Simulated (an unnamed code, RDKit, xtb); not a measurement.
# Isomers of C5H7BrO2, a sample narrowed down, part 2 of 2

Which of a sample of isomers of C5H7BrO2 is the most stable in the gas at 298.15 K, and what are its properties? The sample is small against all isomers, and the most stable one of this formula need not be in it.

xtb, the unnamed code and PySCF; isolated molecules.

### Step 9. Energies at the top level

Single points at CCSD(T)/def2-SVP + MP2/def2-TZVPP - MP2/def2-SVP on the refined geometries decide the order.

c243a, CCSD(T)/def2-SVP:

File input.yaml:

```yaml
crystal:
  periodic: [false, false, false]
  atoms:
    - {symbol: C, position_ang: [1.614943, -0.109865, 0.548501]}
    - {symbol: C, position_ang: [0.937694, -0.770961, 1.740088]}
    - {symbol: C, position_ang: [-0.587812, -0.828539, 1.683967]}
    - {symbol: C, position_ang: [-1.054063, -1.215269, 0.290107]}
    - {symbol: C, position_ang: [-0.472065, -0.257501, -0.730615]}
    - {symbol: Br, position_ang: [-0.537853, -3.086358, -0.132200]}
    - {symbol: O, position_ang: [2.742309, 0.296804, 0.585203]}
    - {symbol: O, position_ang: [0.933291, -0.060955, -0.627246]}
    - {symbol: H, position_ang: [1.302366, -0.263092, 2.643371]}
    - {symbol: H, position_ang: [1.346291, -1.794951, 1.769713]}
    - {symbol: H, position_ang: [-1.015126, 0.167535, 1.900568]}
    - {symbol: H, position_ang: [-0.983387, -1.519092, 2.442290]}
    - {symbol: H, position_ang: [-2.147998, -1.214053, 0.207023]}
    - {symbol: H, position_ang: [-0.661731, -0.596632, -1.757608]}
    - {symbol: H, position_ang: [-0.974842, 0.719533, -0.596924]}
basis:
  gaussian:
    orbitals: def2-SVP
correlation:
  method: ccsd_t
  frozen_orbitals: {C: 1, Br: 9, O: 1, H: 0}
```

On the command line:

```console
$ dft run input.yaml --threads 4 --pin off --max-ram 7830MiB --events-out events.jsonl --progress --plain --runs-dir runs
```

What it wrote, cut to the lines that bear on the results:

```text
Warning: RAYON_NUM_THREADS=4 ignored (pool sized by the plan → 4); use --threads N
Functional definition: HF
  name "HF"
[...]
1657 factors; integrals over basis functions are off by at most 1.3e-3 eV
[...]
mean field -79320.94955104 eV, -2914.9911303301 hartree, gradient 1.6e-6 eV, S^2 0.000000; 0 other end points of the search recorded, 0 dependent functions left out
16 core orbitals not correlated: weight in the atoms' cores, before any rotation towards them, 1.000 or more for the frozen orbitals, at most 0.000 for the correlated occupied ones
reference -79320.94955104 eV, -2914.9911303301 hartree; 28, 28 occupied and 121, 121 virtual orbitals, 1657 factors
second order -34.56512552 eV of doubles, -0.00000000 eV of singles
cycle   1  -34.80092805 eV  change   -2.4e-1 eV  update   1.4e-1
[...]
cycle   9  -35.88642215 eV  change   -4.0e-5 eV  update   4.6e-5
perturbative correction -1.16116014 eV, -0.0426718481 hartree
Total energy: -79357.99713333 eV, -2916.3526038675 hartree
```

It took 95 s on 4 threads of Arm Neoverse V1, shared host; peak memory 2 GiB.

### Step 10. c243a at MP2/def2-TZVPP

input.yaml, as its differences from that of step 9:

```diff
@@ -19,6 +19,4 @@
 basis:
-  gaussian:
-    orbitals: def2-SVP
-correlation:
-  method: ccsd_t
-  frozen_orbitals: {C: 1, Br: 9, O: 1, H: 0}
+  gaussian: {orbitals: def2-TZVPP}
+correlation: {method: mp2, frozen_orbitals: {C: 1, Br: 9, O: 1, H: 0}}
+total_charge: 0
```

On the command line:

```console
$ dft run input.yaml --threads 4 --pin off --max-ram 7830MiB --events-out events.jsonl --progress --plain --runs-dir runs
```

What it wrote:

```text
Warning: RAYON_NUM_THREADS=4 ignored (pool sized by the plan → 4); use --threads N
[... 2 set-up lines as earlier in the session ...]
  exchange = exact_x
  correlation = 0
2251 factors; integrals over basis functions are off by at most 1.2e-3 eV
mean field evaluation 1: about -79334.4658 eV, gradient 4.8e1 eV
mean field evaluation 2: about -79334.9077 eV, gradient 4.8e1 eV
mean field evaluation 4: about -79340.1579 eV, gradient 6.5e0 eV
mean field evaluation 8: about -79340.2909 eV, gradient 6.0e-1 eV
mean field evaluation 16: about -79340.2932 eV, gradient 1.4e-6 eV
mean field -79340.29324107 eV, -2915.7019978270 hartree, gradient 1.4e-6 eV, S^2 0.000000; 0 other end points of the search recorded, 0 dependent functions left out
16 core orbitals not correlated: weight in the atoms' cores, before any rotation towards them, 1.000 or more for the frozen orbitals, at most 0.000 for the correlated occupied ones
reference -79340.29324107 eV, -2915.7019978270 hartree; 28, 28 occupied and 319, 319 virtual orbitals, 2251 factors
second order -42.50217126 eV of doubles, -0.00000000 eV of singles
Total energy: -79382.79541233 eV, -2917.2639238119 hartree
```

Wall time 17 s (4 threads of Arm Neoverse V1, shared host); peak memory 1.6 GiB.

### Step 11. c836b at CCSD(T)/def2-SVP

File input.yaml:

```yaml
basis:
  gaussian:
    orbitals: def2-SVP
crystal:
  periodic: [false, false, false]
  atoms:
    - {symbol: C, position_ang: [-0.462729, -1.492499, 0.724080]}
    - {symbol: C, position_ang: [-0.991625, -0.382369, -0.134278]}
    - {symbol: C, position_ang: [-0.736000, 0.934403, 0.027997]}
    - {symbol: C, position_ang: [0.109479, 1.538865, 1.080969]}
    - {symbol: C, position_ang: [-1.897886, -0.786264, -1.257583]}
    - {symbol: Br, position_ang: [-0.897541, -1.724818, -2.692942]}
    - {symbol: O, position_ang: [0.699492, 0.977067, 1.977790]}
    - {symbol: O, position_ang: [0.158574, 2.881811, 0.930192]}
    - {symbol: H, position_ang: [-1.305757, -2.031162, 1.191171]}
    - {symbol: H, position_ang: [0.206895, -1.121912, 1.505434]}
    - {symbol: H, position_ang: [0.066549, -2.224321, 0.092657]}
    - {symbol: H, position_ang: [-1.173055, 1.654196, -0.667765]}
    - {symbol: H, position_ang: [0.726336, 3.216999, 1.644601]}
    - {symbol: H, position_ang: [-2.376508, 0.069561, -1.745041]}
    - {symbol: H, position_ang: [-2.657093, -1.509150, -0.931942]}
correlation:
  method: ccsd_t
  frozen_orbitals: {C: 1, Br: 9, O: 1, H: 0}
```

On the command line:

```console
$ dft run input.yaml --threads 4 --pin off --max-ram 7830MiB --events-out events.jsonl --progress --plain --runs-dir runs
```

What it wrote, cut to the lines that bear on the results:

```text
Warning: RAYON_NUM_THREADS=4 ignored (pool sized by the plan → 4); use --threads N
[... 2 set-up lines as earlier in the session ...]
[...]
1655 factors; integrals over basis functions are off by at most 1.3e-3 eV
[...]
mean field -79320.90822017 eV, -2914.9896114485 hartree, gradient 9.5e-7 eV, S^2 0.000000; 0 other end points of the search recorded, 0 dependent functions left out; unrestricted orbitals would lower it
16 core orbitals not correlated: weight in the atoms' cores, before any rotation towards them, 1.000 or more for the frozen orbitals, at most 0.000 for the correlated occupied ones
reference -79320.90822017 eV, -2914.9896114485 hartree; 28, 28 occupied and 121, 121 virtual orbitals, 1655 factors
second order -34.49734722 eV of doubles, -0.00000000 eV of singles
cycle   1  -34.70406953 eV  change   -2.1e-1 eV  update   1.4e-1
[...]
cycle  10  -35.81049837 eV  change   -4.8e-5 eV  update   2.3e-5
perturbative correction -1.18824020 eV, -0.0436670219 hartree
Total energy: -79357.90695874 eV, -2916.3492900124 hartree
```

Run time: 99 s. Hardware: 4 threads of Arm Neoverse V1, shared host; peak memory 2 GiB.

For c836b the log finds that unrestricted Hartree-Fock orbitals lie lower, a sign to watch the closed-shell reference there.

### Step 12. The ranking

Energies in kcal/mol from c836b; G adds the thermal terms to the CCSD(T)/def2-SVP + MP2/def2-TZVPP - MP2/def2-SVP energy. The columns left of the relaxed level are at the tight-binding geometries.

| label | SMILES | spin | GFN2-xTB | HF/STO-3G | r2SCAN-D4/def2-SVP | B3LYP-D3(BJ)/def2-SVP | HF/def2-SVP | MP2/def2-SVP | CCSD(T)/def2-SVP + MP2/def2-TZVPP - MP2/def2-SVP | G | share at equilibrium | T1 |
| --- | --- | --- | --- | --- | --- | --- | --- | --- | --- | --- | --- | --- |
| c836b | C/C(=C\C(=O)O)CBr | singlet | 0.0 | 0.0 | 0.0 | 0.0 | 0.0 | 0.0 | 0.0 | 0.0 | 98.6 % | 0.013 |
| c243a | O=C1CC[C@H](Br)CO1 | singlet | -13.7 | -35.5 | -3.8 | -1.9 | -1.0 | -2.5 | -1.2 | 2.5 | 1.4 % | 0.012 |
| c139a | C[C@]1(CBr)COC1=O | singlet | -1.9 | -23.4 | 9.2 | 11.4 | 13.5 | 8.3 | 8.7 | 10.8 | < 0.1 % | 0.012 |

Lowest found: c836b, `C/C(=C\C(=O)O)CBr`, a singlet. Bond lengths: C1–C2 1.500 Å, C2–C3 1.351 Å, C3–C4 1.480 Å, C2–C5 1.499 Å, C5–Br6 1.985 Å, C4–O7 1.212 Å, C4–O8 1.352 Å, C1–H9 1.104 Å, C1–H10 1.094 Å, C1–H11 1.102 Å, C3–H12 1.092 Å, O8–H13 0.972 Å, C5–H14 1.095 Å, C5–H15 1.098 Å. Some angles: C1–C2–C3 125.9°, C1–C2–C5 116.3°, C3–C2–C5 117.8°, C2–C3–C4 126.3°, C3–C4–O7 128.0°, C3–C4–O8 110.3°, O7–C4–O8 121.7°, C2–C5–Br6 111.4°, C2–C1–H9 109.5°, C2–C1–H10 112.0°.

```xyz
15

C    -0.4627   -1.4925    0.7241
C    -0.9916   -0.3824   -0.1343
C    -0.7360    0.9344    0.0280
C     0.1095    1.5389    1.0810
C    -1.8979   -0.7863   -1.2576
Br   -0.8975   -1.7248   -2.6929
O     0.6995    0.9771    1.9778
O     0.1586    2.8818    0.9302
H    -1.3058   -2.0312    1.1912
H     0.2069   -1.1219    1.5054
H     0.0665   -2.2243    0.0927
H    -1.1731    1.6542   -0.6678
H     0.7263    3.2170    1.6446
H    -2.3765    0.0696   -1.7450
H    -2.6571   -1.5091   -0.9319
```

### Step 13. Results

This closing draws on all 2 parts.

| quantity | value |
| --- | --- |
| lowest structure found | C/C(=C\C(=O)O)CBr, singlet |
| next finalist | O=C1CC[C@H](Br)CO1, singlet, 2.5 kcal/mol higher in G |
| share at equilibrium, among the finalists | 98.6 % |
| funnel | 43 starts, 41 minima at GFN2-xTB, 17 screening runs, 5 relaxed, 3 ranked |

**Reading.** The search ends on `C/C(=C\C(=O)O)CBr`. The margin, 2.5 kcal/mol, is modest. The thermal terms turn the order: in electronic energy alone `O=C1CC[C@H](Br)CO1` is lowest. They come from GFN2-xTB, so the order rests on a rough term. GFN2-xTB and HF/STO-3G favour the singlet O=C1CC[C@H](Br)CO1 (c243b, not a finalist); r2SCAN-D4/def2-SVP, B3LYP-D3(BJ)/def2-SVP, HF/def2-SVP and MP2/def2-SVP favour the singlet O=C1CC[C@H](Br)CO1. 4 minima inside the window were never screened. The search is not exhaustive (a finite list of starts, one conformer a finalist), so a lower isomer can't be ruled out. Only 14 drawn patterns were tried, so whole families of isomers are missing, and the result ranks this sample alone.
